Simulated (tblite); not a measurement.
# GFN2-xTB run of MgBr2 (SMILES [Br][Mg][Br])

Aim: the electronic atomisation energy of MgBr2 at GFN2-xTB, from 3 runs. 

The results are computed with tblite 0.8.0.

10 further runs of the same task are left out: 10 set aside as unsound or not needed.

### 1 The molecule

MgBr2: 3 atoms, total charge 0, spin state singlet. As SMILES, `[Br][Mg][Br]`. The shape comes from GFN2-xTB, which is rough for such elements, and wasn't checked as a minimum.

Bond lengths: Br1–Mg2 2.359 Å, Mg2–Br3 2.359 Å. Angles: Br1–Mg2–Br3 178.8°.

### 2 Energy and gradient at GFN2-xTB

Input file script.py:

```python
import json
import numpy as np
from ase import Atoms
from ase.units import Bohr
from tblite.ase import TBLite
from ase.units import kJ, mol as mol_
from ase.units import Debye

system = Atoms(["Br", "Mg", "Br"], positions=Bohr * np.array([
    [-3.670774, 1.738359, -1.836870],
    [0.004894, 0.025436, 0.014929],
    [3.665880, -1.763795, 1.821942],
]))
start = system.get_positions()

system.calc = TBLite(
    method="GFN2-xTB",
    multiplicity=1,
    accuracy=0.1,
    spin_polarization=1.0,
)
print(f"Energy: {system.get_potential_energy() / (kJ / mol_):.6f} kJ/mol")
print(f"Dipole: {np.linalg.norm(system.get_dipole_moment()) / Debye:.4f} D")
print("Charges:", np.round(system.get_charges(), 4))
print("Forces (eV/angstrom):")
for a, F in zip(system, system.get_forces()):
    print(f"{a.symbol:<2} {F[0]:11.6f} {F[1]:11.6f} {F[2]:11.6f}")
json.dump(dict(energy=system.get_potential_energy(), forces=system.get_forces().tolist(), dipole=system.get_dipole_moment().tolist(), charges=system.get_charges().tolist(),
               symbols=system.get_chemical_symbols(), start=start.tolist(), final=system.positions.tolist()), open("results.json", "w"))
```

Launch:

```
python script.py
```

Standard output:

```text
------------------------------------------------------------
  cycle        total energy    energy error   density error
------------------------------------------------------------
      1     -8.248957115665  -8.2582248E+00   3.3931286E-01
      2     -8.681516647062  -4.3255953E-01   6.8260947E-01
      3     -8.611454989539   7.0061658E-02   7.1317135E-01
      4     -6.724982782559   1.8864722E+00   4.0403429E-01
      5     -8.705188137685  -1.9802054E+00   1.4903745E-01
      6     -6.507372871554   2.1978153E+00   7.6452069E-01
      7     -8.819237901674  -2.3118650E+00   1.1325368E-01
      8     -8.801767205785   1.7470696E-02   1.0860593E-01
      9     -8.818119256726  -1.6352051E-02   5.6368090E-02
     10     -8.825596459603  -7.4772029E-03   2.3386910E-02
     11     -8.778322293286   4.7274166E-02   1.2971823E-01
     12     -8.786789978794  -8.4676855E-03   1.1564333E-01
     13     -8.824254110439  -3.7464132E-02   3.3114648E-02
     14     -8.826468091460  -2.2139810E-03   8.0322193E-03
     15     -8.826420877631   4.7213829E-05   1.0152487E-02
     16     -8.826473831894  -5.2954263E-05   6.2033123E-03
     17     -8.826475933167  -2.1012730E-06   4.6758006E-03
     18     -8.826479770941  -3.8377738E-06   2.2752853E-03
     19     -8.826480471261  -7.0031973E-07   1.2282247E-03
     20     -8.826480794627  -3.2336588E-07   6.8157080E-04
     21     -8.826480961845  -1.6721828E-07   2.8112859E-04
     22     -8.826481010157  -4.8311872E-08   2.4594783E-05
     23     -8.826481010711  -5.5414162E-10   8.0423721E-06
     24     -8.826481010733  -2.1632474E-11   5.1419119E-06
     25     -8.826481010774  -4.1058712E-11   9.0744443E-07
------------------------------------------------------------

 total:                                   0.009 sec
Energy: -23173.922705 kJ/mol
Dipole: 0.1061 D
Charges: [-0.2532  0.5064 -0.2532]
Forces (eV/angstrom):
Br    0.020283   -0.010864    0.009584
Mg   -0.001181    0.002946    0.000482
Br   -0.019101    0.007918   -0.010066
```

Wall time 0.23 s (1 thread of Intel Xeon at 2.70GHz, shared host).

### 3 The Br atom: the energy at GFN2-xTB

Input file molecule.xyz:

```xyz
1

Br     0.000000     0.000000     0.000000
```

Input file calc.py:

```python
import json
import numpy as np
from ase.io import read
from tblite.ase import TBLite
from ase.units import kcal, mol as mol_
from ase.units import Debye

system = read("molecule.xyz")
start = system.get_positions()

system.calc = TBLite(
    method="GFN2-xTB",
    multiplicity=2,
    accuracy=0.1,
    spin_polarization=1.0,
)
print(f"Potential energy: {system.get_potential_energy() / (kcal / mol_):.6f} kcal/mol")
print(f"Dipole: {np.linalg.norm(system.get_dipole_moment()) / Debye:.4f} D")
for a, q in zip(system, system.get_charges()):
    print(f"{a.symbol}{a.index + 1} {q:+.4f}")
json.dump(dict(energy=system.get_potential_energy(), forces=system.get_forces().tolist(), dipole=system.get_dipole_moment().tolist(), charges=system.get_charges().tolist(),
               symbols=system.get_chemical_symbols(), start=start.tolist(), final=system.positions.tolist()), open("results.json", "w"))
```

Run the same way, it converges to -4.05518 Eh (log not shown).

### 4 The Mg atom: the energy at GFN2-xTB

Input file run.py:

```python
# GFN2-xTB single point
import json
import numpy as np
from tblite.interface import Calculator

symbols = ["Mg"]
numbers = np.array([12])
positions = np.array([  # bohr
    [0.000000, 0.000000, 0.000000],
])

xtb = Calculator("GFN2-xTB", numbers, positions, charge=0, uhf=0)
xtb.set("accuracy", 0.1)
xtb.add("spin-polarization", 1.0)
res = xtb.singlepoint()

print(f"total energy: {res.get('energy') * 27.211386:.8f} eV")
eps = np.atleast_2d(res.get("orbital-energies")) * 27.211386
occ = np.atleast_2d(res.get("orbital-occupations"))
filled = occ.sum(axis=0) if eps.shape[0] == 1 else occ[0]
homo = np.nonzero(filled > 0.5)[0].max()
print(f"HOMO {eps[0, homo]:.4f} eV")
if homo + 1 < eps.shape[1]:
    print(f"LUMO {eps[0, homo + 1]:.4f} eV, gap {eps[0, homo + 1] - eps[0, homo]:.4f} eV")
mu = res.get("dipole") * 2.541746
print(f"dipole: {np.linalg.norm(mu):.4f} D, components " + " ".join(f"{c:.4f}" for c in mu))
q = res.get("charges")
print("Charges:", " ".join(f"{s}{i + 1}={c:+.4f}" for i, (s, c) in enumerate(zip(symbols, q))))
out = {k: np.asarray(res.get(k)).tolist() for k in ("energy", "gradient", "charges", "dipole", "orbital-energies", "orbital-occupations")}
out.update(symbols=symbols, positions=(positions * 0.529177210903).tolist())
json.dump(out, open("results.json", "w"))
```

Run the same way, it converges to -0.46597 Eh (log not shown).

### 5 Outcome

At GFN2-xTB:

| quantity | value |
| --- | --- |
| molecule: total energy | -8.82648 Eh |
| molecule: dipole moment | 0.11 D |
| molecule: largest force on an atom | 0.025 eV/Å |
| Br atom: total energy | -4.05518 Eh |
| Br atom: dipole moment | 0.00 D |
| Br atom: largest force on an atom | 0.000 eV/Å |
| Mg atom: total energy | -0.46597 Eh |
| Mg atom: dipole moment | 0.00 D |
| Mg atom: HOMO energy | -6.34 eV |
| Mg atom: LUMO energy | -1.46 eV |
| Mg atom: HOMO–LUMO gap | 4.88 eV |
| Mg atom: largest force on an atom | 0.000 eV/Å |
| electronic atomisation energy | 6.807 eV |

**Reading.** Taking the molecule apart into free atoms costs 6.81 eV (157 kcal/mol), before zero-point energy and without spin-orbit coupling. Tight-binding and semi-empirical models aren't fitted to free atoms, so this value can be far from the true one. Mulliken charges (molecule) run from -0.25 on Br1 to +0.51 on Mg2.
